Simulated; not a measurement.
# C₅H₁₄ClNO₂Zr: a ladder of functionals and wavefunction methods

An exercise on one series of results from a longer session: the logs are not shown, and one member is left open.

The runs use an electronic-structure code, Gaussian basis; functionals in def2-TZVPP, the program's frozen cores in correlated methods.

The runs, in order: LDA (SPW92), PBE-D4, revPBE-D4, BLYP-D4, r2SCAN-D4, B97M-V, PBE0-D4, B3LYP-D4, r2SCANh-D4, r2SCAN0-D4, HSE06-D4, BHLYP-D4, CAM-B3LYP-D4, LC-ωPBE, ωB97X-V, ωB97M-V, B2PLYP, PBE-QIDH; CCSD(T)/def2-SVP; CCSD(T)/def2-TZVPP; MP2/def2-QZVPP; extrapolation to the limit; RPA on PBE.

## The relaxed structure

The geometry comes from an earlier relaxation with PBE0-D4 in a triple-zeta def2 set; it is a stationary point, not always the lowest conformer. Zr takes the def2 core potential; no spin-orbit term is included.

SMILES `CC[N](CC)[Zr]([OH])([Cl])[O]C`, 24 atoms, charge 0, spin multiplicity 1.

Atoms are counted from 1 here; the program's logs count them from 0.

Bond lengths: C1–C2 1.514 Å, C1–H11 1.092 Å, C1–H12 1.093 Å, C1–H13 1.092 Å, C2–N3 1.443 Å, C2–H14 1.099 Å, C2–H15 1.101 Å, N3–C4 1.453 Å, N3–Zr6 2.019 Å, C4–C5 1.521 Å, C4–H16 1.100 Å, C4–H17 1.104 Å, C5–H18 1.092 Å, C5–H19 1.093 Å, C5–H20 1.093 Å, Zr6–O7 1.924 Å, Zr6–Cl8 2.397 Å, Zr6–O9 1.914 Å and more. Angles: C2–C1–H11 110.2°, C2–C1–H12 111.1°, C2–C1–H13 111.4°, H11–C1–H12 108.0°, H11–C1–H13 108.1°, H12–C1–H13 107.8°, C1–C2–N3 112.8°, C1–C2–H14 109.0°, C1–C2–H15 109.3°, N3–C2–H14 110.7°, N3–C2–H15 108.8°, H14–C2–H15 106.1°, C2–N3–C4 114.4°, C2–N3–Zr6 137.5°, C4–N3–Zr6 108.1°, N3–C4–C5 114.7°, N3–C4–H16 109.5°, N3–C4–H17 109.1° and more.

Set-up of the first run:

in.yaml reads:

```yaml
crystal:
  periodic: [false, false, false]
  atoms:
    - {symbol: C, position_ang: [0.991311, -2.424182, -1.466482]}
    - {symbol: C, position_ang: [-0.279571, -1.931925, -0.807875]}
    - {symbol: N, position_ang: [-0.052545, -0.818913, 0.082113]}
    - {symbol: C, position_ang: [-1.202380, -0.454128, 0.891497]}
    - {symbol: C, position_ang: [-2.353778, 0.168997, 0.117629]}
    - {symbol: Zr, position_ang: [1.478991, 0.398401, 0.582975]}
    - {symbol: O, position_ang: [2.963978, 0.156525, -0.615871]}
    - {symbol: Cl, position_ang: [2.095678, -0.143074, 2.835098]}
    - {symbol: O, position_ang: [0.829435, 2.199265, 0.578643]}
    - {symbol: C, position_ang: [0.134070, 3.397195, 0.668450]}
    - {symbol: H, position_ang: [0.774031, -3.270756, -2.120873]}
    - {symbol: H, position_ang: [1.720200, -2.751320, -0.720427]}
    - {symbol: H, position_ang: [1.457504, -1.640718, -2.067600]}
    - {symbol: H, position_ang: [-1.006480, -1.664223, -1.588146]}
    - {symbol: H, position_ang: [-0.735830, -2.755249, -0.236042]}
    - {symbol: H, position_ang: [-1.553546, -1.334870, 1.449242]}
    - {symbol: H, position_ang: [-0.882686, 0.258775, 1.671108]}
    - {symbol: H, position_ang: [-2.775343, -0.532179, -0.605148]}
    - {symbol: H, position_ang: [-3.156035, 0.467129, 0.797107]}
    - {symbol: H, position_ang: [-2.013998, 1.053696, -0.426219]}
    - {symbol: H, position_ang: [3.739147, 0.427939, -1.099828]}
    - {symbol: H, position_ang: [-0.939006, 3.219441, 0.805955]}
    - {symbol: H, position_ang: [0.270660, 3.988522, -0.243196]}
    - {symbol: H, position_ang: [0.496205, 3.985651, 1.517902]}
basis:
  gaussian: {orbitals: def2-TZVPP}
hamiltonian: {xc: lda}
output: {orbitals: {seedname: orbitals}}
```

Command:

```bash
> dft run in.yaml --threads 4 --pin off --events-out ev --progress --plain --max-ram 66560MiB --backend cuda --devices 0, --max-vram 37GiB
```

Steps of the session up to this table: LDA; PBE-D4 (GGA); revPBE-D4 (GGA); BLYP-D4 (GGA); r2SCAN-D4 (meta-GGA); B97M-V (meta-GGA); PBE0-D4 (hybrid); B3LYP-D4 (hybrid); r2SCANh-D4 (hybrid); r2SCAN0-D4 (hybrid); HSE06-D4 (hybrid); BHLYP-D4 (hybrid); CAM-B3LYP-D4 (range-separated); LC-ωPBE (range-separated); ωB97X-V (range-separated); ωB97M-V (range-separated); B2PLYP (double hybrid); PBE-QIDH (double hybrid).

One table of the session follows, with a row left open; its other results are not shown here.

| functional | HOMO (eV) | gap (eV) |
| --- | --- | --- |
| LDA (SPW92) | -5.37 | 4.05 |
| PBE-D4 | -5.23 | 4.12 |
| revPBE-D4 | -5.16 | 4.14 |
| BLYP-D4 | -5.10 | 4.12 |
| r2SCAN-D4 | -5.45 | 4.55 |
| B97M-V | -5.57 | 4.66 |
| PBE0-D4 | -6.47 | 6.26 |
| B3LYP-D4 | -6.26 | 5.82 |
| r2SCANh-D4 | -5.92 | 5.35 |
| r2SCAN0-D4 | -6.63 | 6.57 |
| HSE06-D4 | -6.07 | 5.49 |
| BHLYP-D4 | -7.64 | 8.11 |
| CAM-B3LYP-D4 | -7.80 | 8.40 |
| LC-ωPBE | -9.09 | 10.68 |
| ωB97X-V | ? | ? |
| ωB97M-V | -8.71 | 9.59 |

Estimate the missing values for ωB97X-V.

As computed: HOMO (eV): -8.78; gap (eV): 10.23. In the column «HOMO (eV)» it lies between LC-ωPBE (-9.09) and ωB97M-V (-8.71).

Cost: 22 of the runs behind this (inputs of 24 atoms) needed 7.5 s to 3 min of wall time each (median 14 s), on one NVIDIA H100 GPU, with 4 threads (processor not recorded). For example: revPBE-D4/def2-TZVPP single point, 7.5 s; B97M-V/def2-TZVPP single point, 11 s; BLYP-D4/def2-TZVPP single point, 12 s; B3LYP-D4/def2-TZVPP single point, 15 s; CCSD(T)/def2-SVP single point, 18 s; CCSD(T)/def2-TZVPP single point, 3 min. This isn't a like-for-like benchmark. Some GPUs were shared, so the times are rough. The program was a development build.
